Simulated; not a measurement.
A first try at vertical and adiabatic energies of changing the electron count of F₂GeH₂, SMILES [F][GeH2][F], using the DFT code, driven from Python.

`adiabatic_f2geh2.py`:
```python
# -*- coding: utf-8 -*-
"""Vertical and adiabatic ionisation of F2GeH2."""

import dft
import numpy as np

GEOMETRY = """
F    -0.57330    0.22030    1.60170
Ge    0.02800   -0.03410   -0.01370
F    -1.02500    0.74010   -1.22780
H     0.15400   -1.54720   -0.28060
H     1.46610    0.54720   -0.12090
"""


def main():
    molecule = dft.Crystal.molecule()
    for line in GEOMETRY.strip().splitlines():
        symbol, *xyz = line.split()
        molecule = molecule.atom(symbol, [float(v) for v in xyz])

    setup = (
        molecule.calculation()
        .basis(gaussian="def2-SVP")
        .functional("pbe0")
        .hubbard("F", "p", u_eff=4.0)
    )
    symbols = [site.symbol for site in molecule.cartesian_sites]
    start = np.array([site.position_ang for site in molecule.cartesian_sites], dtype=float)
    data = setup.relax(force_tolerance=0.01, max_steps=30).run(threads=1).report
    end = np.array(data["positions_ang"])

    minimum = dft.Crystal.molecule()
    for symbol, place in zip(symbols, end):
        minimum = minimum.atom(symbol, place.tolist())
    ion = (
        minimum.calculation()
        .basis(gaussian="def2-SVP")
        .functional("pbe0")
        .hubbard("F", "p", u_eff=4.0)
        .charge(1)
        .spin("collinear", total=1)
    )
    vertical = ion.run(threads=1).report
    settled = ion.relax(force_tolerance=0.01, max_steps=80).run(threads=1).report
    print(f"vertical ionisation energy   {vertical['free_energy_ev'] - data['free_energy_ev']:.3f} eV")
    print(f"adiabatic, no zero point     {settled['free_energy_ev'] - data['free_energy_ev']:.3f} eV")
    print(f"relaxation energy of the ion {vertical['free_energy_ev'] - settled['free_energy_ev']:.3f} eV")
    ionised = np.array(settled["positions_ang"])
    print("final positions (A) and the move of each atom")
    for symbol, xyz, old in zip(symbols, ionised, end):
        print(f"{symbol:2s} {xyz[0]:10.5f} {xyz[1]:10.5f} {xyz[2]:10.5f}   {np.linalg.norm(xyz - old):7.4f}")


if __name__ == "__main__":
    main()
```

Running `python adiabatic_f2geh2.py` prints:
```text
Traceback (most recent call last):
  File "adiabatic_f2geh2.py", line 56, in <module>
    main()
    ~~~~^^
  File "adiabatic_f2geh2.py", line 30, in main
    data = setup.relax(force_tolerance=0.01, max_steps=30).run(threads=1).report
           ~~~~~~~~~~~~~~~~~~~~~~~~~~~~~~~~~~~~~~~~~~~~~~~~~~~^^^^^^^^^^^
  ...
dft.RefusalError: invalid value for `basis.gaussian`: such a run doesn't read hamiltonian.hubbard; remove what it names
```
(Library frames cut from the traceback.)

Why does it end like this?

The fault: a Hubbard U isn't read in a Gaussian basis. The correction:

```diff
--- before
+++ after
@@ -25,3 +25,2 @@
         .functional("pbe0")
-        .hubbard("F", "p", u_eff=4.0)
     )
@@ -29,3 +28,3 @@
     start = np.array([site.position_ang for site in molecule.cartesian_sites], dtype=float)
-    data = setup.relax(force_tolerance=0.01, max_steps=30).run(threads=1).report
+    data = setup.relax(force_tolerance=0.01).run(threads=1).report
     end = np.array(data["positions_ang"])
@@ -39,3 +38,2 @@
         .functional("pbe0")
-        .hubbard("F", "p", u_eff=4.0)
         .charge(1)
```

After the fix:

`python adiabatic_f2geh2.py` gives:
```text
vertical ionisation energy   12.553 eV
adiabatic, no zero point     12.144 eV
relaxation energy of the ion 0.409 eV
final positions (A) and the move of each atom
F    -0.62567    0.13205    1.54827    0.1112
Ge    0.08432    0.25718    0.02803    0.3340
F    -1.03663    0.60814   -1.17661    0.1112
H     0.05387   -1.61948   -0.29526    0.0434
H     1.57391    0.54840   -0.14573    0.1656
```

The energies are electronic: no zero-point or thermal terms, and the basis set is short of its limit. The product may relax into another structure. The relaxation finds the nearest minimum, so the adiabatic value is an upper bound. It ran for 74 s on 1 thread of Arm Neoverse V2, on a shared host, peak memory 0.26 GiB.

(A comment or docstring line of the script was reworded after the run, the code is as it ran; lines on the test bed's own set-up are left out of the output.)
